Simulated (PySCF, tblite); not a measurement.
# C2H4BF3OS: geometry, infrared bands and NMR shifts

Wanted: the infrared bands and NMR shifts of C2H4BF3OS (`CSBOC(F)(F)F`), by calculation.

Programs: tblite 0.8.0 and PySCF 2.14.0, with density-fitted response routines of our own. Each step states its level of theory. These are calculated values for one molecule in the gas phase, unless marked as measured. Atoms are numbered from 0 throughout.

## (1) The starting structure

12 atoms, charge 0, multiplicity 1; geometry from: force field or distance geometry start.

Bonds of the start (Å): C0–S1 1.83, S1–B2 1.87, B2–O3 1.47, O3–C4 1.42, C4–F5 1.38, C4–F6 1.38, C4–F7 1.39, C0–H8 1.11, C0–H9 1.11, C0–H10 1.10, B2–H11 1.19.

## (2) Optimising the geometry with GFN2-xTB

The job: settings as JSON, then the geometry in Å.

```
{"job": {"kind": "relax", "xc": "GFN2-xTB", "basis": "xTB"}, "charge": 0, "multiplicity": 1}
C      2.422300     0.173800    -0.114500
S      1.137000    -0.981500    -0.707900
B     -0.244800     0.277700    -0.600700
O     -1.006900     0.472200     0.642500
C     -2.169100    -0.339300     0.646500
F     -2.855700    -0.132100     1.819700
F     -1.846700    -1.682500     0.554100
F     -3.002900     0.016200    -0.404400
H      2.169300     0.535600     0.907200
H      2.493400     1.036300    -0.805700
H      3.387700    -0.349200    -0.077800
H     -0.482400     0.972200    -1.531900
```

Started as:

```console
$ OMP_NUM_THREADS=1 python probes_run.py task.json out
```

This one command runs all jobs of the session in turn.

Standard output:

```text
step      E/eV     max force
  0    -791.52462    3.728
  1    -791.92203    1.853
  2    -792.04740    1.292
  3    -792.07321    0.388
  4    -792.09399    0.435
  5    -792.11392    0.746
  6    -792.14045    0.792
  7    -792.17086    0.631
  8    -792.19583    0.503
  9    -792.21534    0.438
 10    -792.23945    0.529
 11    -792.27161    0.733
 12    -792.31417    0.929
 13    -792.36651    0.955
 14    -792.42498    0.669
 15    -792.46578    0.571
 16    -792.50325    0.793
 17    -792.56816    1.047
 18    -792.63996    1.006
 19    -792.69381    1.159
 20    -792.68552    0.958
 21    -792.77657    0.722
 22    -792.80699    0.437
 23    -792.84884    0.505
 24    -792.86411    0.427
 25    -792.89040    0.444
 26    -792.90854    0.408
 27    -792.93437    0.440
 28    -792.95431    0.396
 29    -792.97561    0.368
 30    -792.99671    0.354
 31    -793.01609    0.447
 32    -793.02966    0.407
 33    -793.04226    0.258
 34    -793.05383    0.245
 35    -793.06399    0.363
 36    -793.07643    0.372
 37    -793.08797    0.348
 38    -793.10195    0.355
 39    -793.11783    0.401
 40    -793.13541    0.547
 41    -793.15422    0.467
 42    -793.16991    0.289
 43    -793.17954    0.263
 44    -793.18457    0.256
 45    -793.18877    0.149
 46    -793.19111    0.144
 47    -793.19252    0.117
 48    -793.19363    0.091
 49    -793.19471    0.077
 50    -793.19539    0.072
 51    -793.19645    0.075
 52    -793.19734    0.077
 53    -793.19811    0.068
 54    -793.19882    0.078
 55    -793.19978    0.084
 56    -793.20111    0.098
 57    -793.20259    0.121
 58    -793.20365    0.091
 59    -793.20423    0.069
 60    -793.20462    0.050
 61    -793.20499    0.050
 62    -793.20540    0.062
 63    -793.20584    0.058
 64    -793.20628    0.057
 65    -793.20672    0.053
 66    -793.20721    0.055
 67    -793.20776    0.056
 68    -793.20839    0.055
 69    -793.20910    0.073
 70    -793.20986    0.075
 71    -793.21072    0.096
 72    -793.21168    0.092
 73    -793.21256    0.055
 74    -793.21311    0.057
 75    -793.21339    0.054
 76    -793.21354    0.034
 77    -793.21364    0.029
 78    -793.21373    0.026
 79    -793.21382    0.035
 80    -793.21399    0.041
 81    -793.21419    0.042
 82    -793.21446    0.044
 83    -793.21476    0.048
 84    -793.21516    0.055
 85    -793.21565    0.049
 86    -793.21616    0.056
 87    -793.21667    0.050
 88    -793.21704    0.044
 89    -793.21721    0.092
 90    -793.21738    0.030
 91    -793.21750    0.017
 92    -793.21761    0.012
 93    -793.21763    0.009
```

Relaxation path: (not every step is listed)

| step | energy from step 0 (eV) | largest force (eV/Å) |
| --- | --- | --- |
| 0 | 0.0000 | 3.7284 |
| 1 | -0.3974 | 1.8531 |
| 2 | -0.5228 | 1.2919 |
| 3 | -0.5486 | 0.3884 |
| 4 | -0.5694 | 0.4353 |
| 5 | -0.5893 | 0.7462 |
| 6 | -0.6158 | 0.7924 |
| 7 | -0.6462 | 0.6306 |
| 8 | -0.6712 | 0.5031 |
| 16 | -0.9786 | 0.7931 |
| 24 | -1.3395 | 0.4274 |
| 32 | -1.5050 | 0.4066 |
| 40 | -1.6108 | 0.5474 |
| 48 | -1.6690 | 0.0909 |
| 56 | -1.6765 | 0.0985 |
| 64 | -1.6817 | 0.0565 |
| 72 | -1.6871 | 0.0923 |
| 80 | -1.6894 | 0.0405 |
| 88 | -1.6924 | 0.0440 |
| 89 | -1.6926 | 0.0915 |
| 90 | -1.6928 | 0.0301 |
| 91 | -1.6929 | 0.0166 |
| 92 | -1.6930 | 0.0117 |
| 93 | -1.6930 | 0.0090 |

Distances of close pairs at the start and the end, largest changes first:

| bond | before (Å) | after (Å) | change (Å) |
| --- | --- | --- | --- |
| S1–B2 | 1.873 | 1.764 | -0.108 |
| O3–C4 | 1.417 | 1.315 | -0.103 |
| B2–O3 | 1.471 | 1.374 | -0.097 |
| C4–F7 | 1.388 | 1.333 | -0.054 |
| C4–F6 | 1.384 | 1.341 | -0.043 |
| C4–F5 | 1.375 | 1.341 | -0.034 |
| C0–H8 | 1.113 | 1.085 | -0.028 |
| C0–H9 | 1.108 | 1.083 | -0.025 |

The end geometry stands in the next job.

## (3) Harmonic vibrations with GFN2-xTB

The job: settings as JSON, then the geometry in Å.

```
{"job": {"kind": "ir", "xc": "GFN2-xTB", "basis": "xTB"}, "charge": 0, "multiplicity": 1}
C      2.495519     0.208224    -0.035344
S      0.871488    -0.472597     0.460357
B     -0.264138     0.505472    -0.470811
O     -1.627567     0.356093    -0.392411
C     -2.288955    -0.487519     0.368753
F     -2.075399    -0.309705     1.680707
F     -2.010920    -1.774953     0.116512
F     -3.600476    -0.342024     0.177629
H      2.834207     0.886540     0.740975
H      2.408887     0.724704    -0.983279
H      3.181568    -0.627499    -0.118492
H      0.076984     1.332580    -1.217584
```

Standard output:

```text
mode    cm-1     km/mol
  1     -50.7      0.27
  2      43.4      0.35
  3      75.3      2.61
  4      87.8      0.05
  5     215.6      5.04
  6     219.0      2.42
  7     285.5      0.40
  8     405.8      0.09
  9     443.2      7.39
 10     533.1     47.31
 11     573.5     28.33
 12     626.5      5.65
 13     698.7     60.19
 14     726.1      7.39
 15     768.9      6.20
 16     828.0     32.33
 17     949.4      1.33
 18     964.1      4.54
 19    1025.9     44.22
 20    1047.2    404.83
 21    1088.8    203.36
 22    1139.0    628.11
 23    1225.5    761.47
 24    1318.1      1.67
 25    1436.3      7.71
 26    1449.8      8.66
 27    2684.1     62.24
 28    3047.1      1.19
 29    3062.0      1.09
 30    3073.2      2.87
```

The strongest bands and the atoms that carry them (share of the mass-weighted mode):

| cm⁻¹ | km/mol | atoms |
| --- | --- | --- |
| 533 | 47.3 | F5 19 %, F6 19 %, O3 18 %, F7 16 % |
| 699 | 60.2 | H11 71 %, B2 26 % |
| 1026 | 44.2 | H11 62 %, C4 19 % |
| 1047 | 404.8 | C4 77 %, F6 11 %, F5 11 % |
| 1089 | 203.4 | C4 66 %, F7 21 % |
| 1139 | 628.1 | B2 49 %, O3 17 %, C4 15 %, H11 15 % |
| 1226 | 761.5 | C4 51 %, O3 43 % |
| 2684 | 62.2 | H11 92 % |

## (4) NMR shieldings: PBE0/pcSseg-1

Settings changed since step 3:

```diff
@@ -1,2 +1,2 @@
-{"job": {"kind": "ir", "xc": "GFN2-xTB", "basis": "xTB"}, "charge": 0, "multiplicity": 1}
+{"job": {"kind": "nmr", "xc": "PBE0", "basis": "pcSseg-1"}, "charge": 0, "multiplicity": 1}
 C      2.495519     0.208224    -0.035344
```

With the program's defaults for keys left out, this is: GIAO PBE0/pcSseg-1 NMR shielding, non-relativistic, gas phase.

Standard output:

```text
coarse grid: 11712 points
cycle   1  E = -875.5600832515  dE =  1.335e+00  |g| = 1.023e+00  |ddm| = 3.010e+00
cycle   2  E = -875.4177883954  dE =  1.423e-01  |g| = 1.450e+00  |ddm| = 1.103e+00
cycle   3  E = -875.7348225410  dE = -3.170e-01  |g| = 3.980e-02  |ddm| = 6.353e-01
cycle   4  E = -875.7350461422  dE = -2.236e-04  |g| = 2.745e-02  |ddm| = 6.938e-02
cycle   5  E = -875.7351869067  dE = -1.408e-04  |g| = 6.599e-03  |ddm| = 2.775e-02
cycle   6  E = -875.7351939080  dE = -7.001e-06  |g| = 1.994e-03  |ddm| = 4.678e-03
final grid: 112880 points
cycle   7  E = -875.8128177136  dE = -4.971e-05  |g| = 8.879e-03  |ddm| = 2.221e-02
cycle   8  E = -875.8128087391  dE =  8.975e-06  |g| = 1.124e-02  |ddm| = 1.372e-02
cycle   9  E = -875.8128339361  dE = -2.520e-05  |g| = 5.091e-04  |ddm| = 7.985e-03
cycle  10  E = -875.8128339727  dE = -3.656e-08  |g| = 2.428e-04  |ddm| = 4.900e-04
cycle  11  E = -875.8128339803  dE = -7.672e-09  |g| = 8.133e-05  |ddm| = 1.544e-04
cycle  12  E = -875.8128339816  dE = -1.255e-09  |g| = 1.632e-05  |ddm| = 6.984e-05
cycle  13  E = -875.8128339817  dE = -5.593e-11  |g| = 4.828e-06  |ddm| = 1.945e-05
converged SCF energy = -875.8128339817

GIAO shielding tensors (ppm)
atom      isotropic    diamagn.    paramagn.     s11        s22        s33       span
  0 C      167.576     251.067     -83.490    150.550    159.545    192.633     42.082
  1 S      489.086    1060.916    -571.830    279.033    591.999    596.226    317.193
  2 B       53.181     196.813    -143.632     -8.751     74.299     93.993    102.744
  3 O      128.350     392.457    -264.107     54.137     99.188    231.725    177.588
  4 C       57.552     238.388    -180.836     51.260     57.002     64.393     13.132
  5 F      236.951     474.256    -237.305    171.945    189.086    349.823    177.879
  6 F      236.527     474.323    -237.796    171.216    189.327    349.039    177.824
  7 F      241.919     465.875    -223.956    175.423    194.914    355.421    179.998
  8 H       29.051      29.372      -0.321     23.337     27.062     36.754     13.417
  9 H       29.323      30.221      -0.898     24.413     27.621     35.936     11.523
 10 H       29.261      29.121       0.140     23.913     26.943     36.926     13.013
 11 H       26.133      31.252      -5.119     23.835     24.503     30.060      6.225
```

Wall time 44 s (1 thread of Arm Neoverse N1, shared host); peak memory 0.73 GiB.

The references, computed at this level on geometries of the same kind, shield at (ppm): ¹H TMS 31.72, ¹³C TMS 186.9, ¹⁹F CFCl3 170.9, ¹⁷O H2O 336.1, ¹¹B BF3·OEt2 100.1, ³³S CS2 504. Their shielding less the atom's gives the shift. The references are single molecules in the gas phase, so shifts against H2O, NH3 or PH3 are not on the usual liquid scales. Atoms listed in one row are averaged.

```
      atoms                              environment  σ (ppm)  δ (ppm)  δ scaled to CDCl3
         C4                               CF3 carbon     57.6    129.4              124.4
         C0                methyl carbon bonded to S    167.6     19.3               12.6
        H11       hydrogen on a boron bonded to O, S    26.13     5.58                  –
H8, H9, H10  hydrogen on a methyl carbon bonded to S    29.21     2.51               2.47
         S1                    sulfur bonded to C, B      489       15                  –
         B2                  boron bonded to O, S, H     53.2     46.9                  –
         O3                    oxygen bonded to C, B    128.4    207.7                  –
 F5, F6, F7                fluorine of an OCF3 group    238.5    -67.5                  –
```

The scaled column applies a straight-line fit of computed shieldings to shifts measured in CDCl3, with any fitted terms for Cl, Br or S neighbours, and one for carbons that bear F (root-mean-square error 0.16 ppm for H, 1.9 ppm for C).

The run also stored atomic charges by several schemes (e):

| atoms | Mulliken | IAO | Hirshfeld | ESP fit |
| --- | --- | --- | --- | --- |
| C0 | -0.38 | -0.49 | -0.10 | -0.24 |
| S1 | -0.16 | 0.12 | -0.01 | -0.19 |
| B2 | 0.30 | 0.09 | 0.14 | 0.36 |
| O3 | -0.46 | -0.35 | -0.16 | -0.41 |
| C4 | 0.96 | 0.95 | 0.32 | 0.84 |
| F5, F6, F7 | -0.26 | -0.28 | -0.10 | -0.23 |

Mayer bond orders: C0–S1 0.99, S1–B2 1.28, B2–O3 1.04, O3–C4 1.06, C4–F5 1.00, C4–F6 1.00, C4–F7 1.05.

Orbitals, density, ELF and potential are computed afterwards from the orbital file.

Frontier orbitals at PBE0/pcSseg-1, with the share of their density that lies nearest to each atom:

```csv
orbital,energy (eV),lies on
HOMO,-8.02,S1 70 %; B2 11 %
LUMO,-0.83,B2 49 %; S1 17 %; H11 16 %
```

ELF in a plane through or near 8 of the atoms.

Values, 10 rows by 14 columns:
```
0.00 0.00 0.00 0.00 0.00 0.00 0.00 0.00 0.00 0.00 0.00 0.00 0.00 0.00
0.00 0.00 0.00 0.00 0.00 0.00 0.03 0.01 0.00 0.00 0.00 0.00 0.00 0.00
0.00 0.00 0.00 0.00 0.00 0.08 1.00 0.91 0.01 0.13 0.00 0.00 0.00 0.00
0.00 0.00 0.00 0.49 0.91 0.02 1.00 0.90 0.49 0.80 0.03 0.29 0.00 0.00
0.00 0.00 0.02 0.69 0.99 0.25 0.44 0.97 0.79 0.74 0.55 0.84 0.10 0.00
0.00 0.00 0.04 0.47 0.77 0.89 0.21 0.71 0.09 0.18 0.57 0.85 0.16 0.00
0.00 0.00 0.08 0.80 0.66 0.62 0.26 0.71 0.01 0.13 0.06 0.04 0.00 0.00
0.00 0.00 0.00 0.18 0.04 0.27 0.91 0.66 0.00 0.01 0.01 0.00 0.00 0.00
0.00 0.00 0.00 0.00 0.00 0.01 0.12 0.03 0.00 0.00 0.00 0.00 0.00 0.00
0.00 0.00 0.00 0.00 0.00 0.00 0.00 0.00 0.00 0.00 0.00 0.00 0.00 0.00
```
The map spans 12.4 Å across and 8.8 Å up, centred on the molecule. Atoms in the plane (x, y in Å): C0 (-2.5, -0.3), S1 (-0.7, -0.8), B2 (0.1, 0.7), O3 (1.5, 0.8), C4 (2.4, -0.2), F7 (3.6, 0.3), H9 (-2.6, 0.8), H11 (-0.4, 1.8).

log10 of the density (e/Å³) in the same plane.

Ten even steps from '0' (-4.0) to '9' (2.0):
```
0000000000000000000000000000
0000000000000100000000000000
0000000000112211000000000000
0000000001223332110000000000
0000001112345543333210000000
0000012333356654444322210000
0000123444456765665444432000
0000234555456666776556553100
0001235666556786787667764200
0001345676556666677679864200
0001345697667665568867754200
0001345676689765456655543100
0001345665678654455554331000
0001234444566654345543210000
0000123333455543334432100000
0000012222344433222221000000
0000000011222221000000000000
0000000000011110000000000000
0000000000000000000000000000
0000000000000000000000000000
```
The map spans 12.4 Å across and 8.8 Å up, centred on the molecule. Atoms in the plane (x, y in Å): C0 (-2.5, -0.3), S1 (-0.7, -0.8), B2 (0.1, 0.7), O3 (1.5, 0.8), C4 (2.4, -0.2), F7 (3.6, 0.3), H9 (-2.6, 0.8), H11 (-0.4, 1.8).

On the surface of density 0.002 e/bohr³ the electrostatic potential runs from -0.61 V near O3 to 1.20 V near H9.

## (5) Results

| quantity | value |
| --- | --- |
| strongest single infrared mode (GFN2-xTB) | 1226 cm⁻¹, 761 km/mol |
| zero-point energy (GFN2-xTB) | 42.9 kcal/mol |
| ¹³C shifts against TMS (PBE0/pcSseg-1) | 129.4, 19.3 ppm |
| ¹H shifts against TMS (PBE0/pcSseg-1) | 5.58, 2.51 ppm |
| ³³S shifts against CS2 (PBE0/pcSseg-1) | 15 ppm |
| ¹¹B shifts against BF3·OEt2 (PBE0/pcSseg-1) | 46.9 ppm |
| ¹⁷O shifts against H2O (PBE0/pcSseg-1) | 207.7 ppm |
| ¹⁹F shifts against CFCl3 (PBE0/pcSseg-1) | -67.5 ppm |
| surface potential, least and greatest | -0.61 V and 1.20 V |

What this shows: Relaxing lowered the energy by 1.693 eV in 93 steps; the bonded pair that moved most is S1–B2, from 1.873 to 1.764 Å. The lowest mode is imaginary (51i cm⁻¹), so the xTB geometry is not a minimum. The strongest single mode, at 1226 cm⁻¹, moves mainly C4 and O3. GFN2-xTB is a fitted tight-binding method: band positions and strengths are rough. Its intensities can rank the bands wrongly. At PBE0/pcSseg-1: The largest span, 317 ppm, is at S1, where the paramagnetic term is -572 ppm. At PBE0/pcSseg-1, counted by nearest atom on the grid, the HOMO lies on S1 70 %; B2 11 %, the LUMO on B2 49 %; S1 17 %.
